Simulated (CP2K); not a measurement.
# PM6 run of CH6BNO2 (SMILES OBNCO)

Aim: the vertical singlet–triplet gap of CH6BNO2 at PM6, from 2 runs. 

The results are computed with CP2K 2026.2.

4 further runs of the same task are left out: 4 set aside as unsound or not needed.

## (1) The molecule

CH6BNO2 has 11 atoms, charge 0, and is taken as a singlet. SMILES: `OBNCO`. Geometry: relaxed at PBE0-D4/def2-TZVP. This is a higher conformer, about 10 kJ/mol above the lowest found by a separate search.

Bond lengths: O1–B2 1.362 Å, B2–N3 1.416 Å, N3–C4 1.423 Å, C4–O5 1.424 Å, O1–H6 0.965 Å, B2–H7 1.197 Å, N3–H8 1.004 Å, C4–H9 1.100 Å, C4–H10 1.096 Å, O5–H11 0.962 Å. Some angles: O1–B2–N3 121.8°, B2–N3–C4 124.5°, N3–C4–O5 109.1°, O1–B2–H7 118.8°, N3–B2–H7 119.3°, B2–O1–H6 111.4°, B2–N3–H8 119.6°, C4–N3–H8 115.8°, N3–C4–H9 110.6°, N3–C4–H10 109.5°.

## (2) A single-point energy at PM6

The input, molecule.xyz:

```xyz
11

O     -0.365300     1.867300     0.524000
B     -0.151000     0.776300     1.310700
N      0.041300    -0.514500     0.761600
C     -0.074500    -0.827100    -0.621300
O      0.833500    -0.016400    -1.360600
H     -0.145900     1.684700    -0.397300
H     -0.135500     0.915900     2.499600
H      0.344000    -1.265700     1.354800
H     -1.095800    -0.629000    -0.978300
H      0.142100    -1.890000    -0.774600
H      0.672700    -0.158500    -2.298200
```

The input, calc.inp:

```
&GLOBAL
 PROJECT calc
 RUN_TYPE ENERGY
 PRINT_LEVEL MEDIUM
&END

&FORCE_EVAL
 METHOD Quickstep
 &DFT
  CHARGE 0
  MULTIPLICITY 1
  &QS
   METHOD PM6
   EPS_DEFAULT 1.0E-10
   &SE
    &COULOMB
     CUTOFF [angstrom] 50
     RC_RANGE [angstrom] 0
    &END
    &EXCHANGE
     CUTOFF [angstrom] 50
     RC_RANGE [angstrom] 0
    &END
   &END
  &END
  &POISSON
   PERIODIC NONE
   POISSON_SOLVER ANALYTIC
  &END
  &SCF
   SCF_GUESS ATOMIC
   EPS_SCF 1.0E-07
   MAX_SCF 80
   ADDED_MOS 2
   &DIAGONALIZATION
    ALGORITHM STANDARD
   &END
   &MIXING
    METHOD DIRECT_P_MIXING
    ALPHA 0.4
   &END
  &END
  ! extra output
  &PRINT
   &MOMENTS
    PERIODIC F
    REFERENCE COM
    MAX_MOMENT 1
   &END
   &MO ON
    ENERGIES T
    OCCUPATION_NUMBERS T
    NDIGITS 6
    &EACH
     QS_SCF 0
    &END
    ADD_LAST NUMERIC
   &END
   &HIRSHFELD OFF
   &END
  &END
 &END
 &SUBSYS
  ! vacuum box
  &CELL
   ABC [angstrom] 9.9 11.8 12.8
   PERIODIC NONE
  &END
  &TOPOLOGY
   COORD_FILE_NAME molecule.xyz
   COORD_FILE_FORMAT XYZ
   &CENTER_COORDINATES
   &END
  &END
 &END
&END
```

Launch:

```sh
OMP_NUM_THREADS=1 cp2k.psmp -i calc.inp -o calc.out
```

The program printed:

```text
CP2K| version string:                                       CP2K version 2026.2
[...]
 GLOBAL| Method name                                                        CP2K
[...]
 GLOBAL| Run type                                                         ENERGY
[...]
                             - Atoms:                                         11
[...]
                             - Spherical basis functions:                     26
[...]
 Number of electrons:                                                         30
[...]
     1 P_Mix/Diag. 0.40E+00    0.0     0.75331923       -30.0513168492 -3.01E+01
[...]
    19 DIIS/Diag.  0.37E-07    0.0     0.00000007       -37.6370206319 -2.49E-13
  *** SCF run converged in    19 steps ***
  Core-core repulsion energy [eV]:                           2293.28797914063762
  Core Hamiltonian energy [eV]:                             -1694.49264175752091
  Two-electron integral energy [eV]:                        -3245.90150603214943
  Electronic energy [eV]:                                   -3317.44339477359563
  Total energy [eV]:                                        -1024.15541563295801
  Atomic reference energy [eV]:                              1018.34261879617532
  Heat of formation [kcal/mol]:                              -134.04629011220325
[...]
 SE_DIPOLE| Moment [Debye]          0.72165304       3.43342414       1.87097403
 SE_DIPOLE| Derivative [a.u.]       0.00000000       0.00000000       0.00000000
 ENERGY| Total FORCE_EVAL ( QS ) energy [hartree]            -37.637020631944033
[...]
```

It took 0.22 s on 1 thread of Arm Neoverse V2, shared host.

## (3) The triplet, same level

molecule.xyz is that of step 2.

The input, job.inp:

```
&GLOBAL
   PROJECT job
   RUN_TYPE ENERGY
   PRINT_LEVEL MEDIUM
&END

&FORCE_EVAL
   METHOD QS
   &DFT
      CHARGE 0
      MULTIPLICITY 3
      LSD T
      # Quickstep
      &QS
         METHOD PM6
         EPS_DEFAULT 1.0E-10
         &SE
            &COULOMB
               CUTOFF [angstrom] 50
               RC_RANGE [angstrom] 0
            &END
            &EXCHANGE
               CUTOFF [angstrom] 50
               RC_RANGE [angstrom] 0
            &END
         &END
      &END
      &POISSON
         PERIODIC NONE
         POISSON_SOLVER ANALYTIC
      &END
      &SCF
         SCF_GUESS ATOMIC
         EPS_SCF 1.0E-07
         MAX_SCF 80
         ADDED_MOS 2
         &DIAGONALIZATION
            ALGORITHM STANDARD
         &END
         &MIXING
            METHOD DIRECT_P_MIXING
            ALPHA 0.4
         &END
      &END
      &PRINT
         &MOMENTS
            PERIODIC F
            REFERENCE COM
            MAX_MOMENT 1
         &END
         &MO ON
            ENERGIES T
            OCCUPATION_NUMBERS T
            NDIGITS 6
            &EACH
               QS_SCF 0
            &END
            ADD_LAST NUMERIC
         &END
         &HIRSHFELD OFF
         &END
      &END
   &END
   # structure
   &SUBSYS
      &CELL
         ABC [angstrom] 9.9 11.8 12.8
         PERIODIC NONE
      &END
      &TOPOLOGY
         COORD_FILE_NAME molecule.xyz
         COORD_FILE_FORMAT XYZ
         &CENTER_COORDINATES
         &END
      &END
   &END
&END
```

Launch:

```sh
OMP_NUM_THREADS=1 cp2k.psmp -i job.inp -o job.out
```

The program printed:

```text
CP2K| version string:                                       CP2K version 2026.2
[...]
 GLOBAL| Method name                                                        CP2K
[...]
 GLOBAL| Run type                                                         ENERGY
[...]
                             - Atoms:                                         11
[...]
                             - Spherical basis functions:                     26
[...]
 Number of electrons:                                                         16
[...]
     1 P_Mix/Diag. 0.40E+00    0.0     0.40898402       -30.0513168492 -3.01E+01
[...]
    46 DIIS/Diag.  0.64E-07    0.0     0.00000010       -37.4953265022 -1.49E-13
  *** SCF run converged in    46 steps ***
  Core-core repulsion energy [eV]:                           2293.28797914063762
  Core Hamiltonian energy [eV]:                             -1676.48528094806443
  Two-electron integral energy [eV]:                        -3274.20484094302356
  Electronic energy [eV]:                                   -3313.58770141957621
  Total energy [eV]:                                        -1020.29972227893859
  Atomic reference energy [eV]:                              1018.34261879617532
  Heat of formation [kcal/mol]:                               -45.13188205203059
[...]
 SE_DIPOLE| Moment [Debye]          0.87336660       2.64891805       1.29897727
 SE_DIPOLE| Derivative [a.u.]       0.00000000       0.00000000       0.00000000
 ENERGY| Total FORCE_EVAL ( QS ) energy [hartree]            -37.495326502224479
[...]
```

Run time: 0.28 s. Hardware: 1 thread of Arm Neoverse V2, shared host.

## (4) Results

Level: PM6.

```
                                        quantity            value
                           singlet: total energy     -37.63702 Eh
                          singlet: dipole moment           3.98 D
                            singlet: HOMO energy        -10.06 eV
                            singlet: LUMO energy          1.54 eV
                          singlet: HOMO–LUMO gap         11.59 eV
                      singlet: heat of formation  -134.0 kcal/mol
                           triplet: total energy     -37.49533 Eh
                          triplet: dipole moment           3.08 D
     triplet: HOMO energy (highest over α and β)         -6.06 eV
      triplet: LUMO energy (lowest over α and β)         -1.89 eV
                      triplet: heat of formation   -45.1 kcal/mol
vertical energy of the triplet above the singlet         3.856 eV
```

**Reading.** At this shape the triplet lies 3.86 eV (372 kJ/mol) above the singlet.
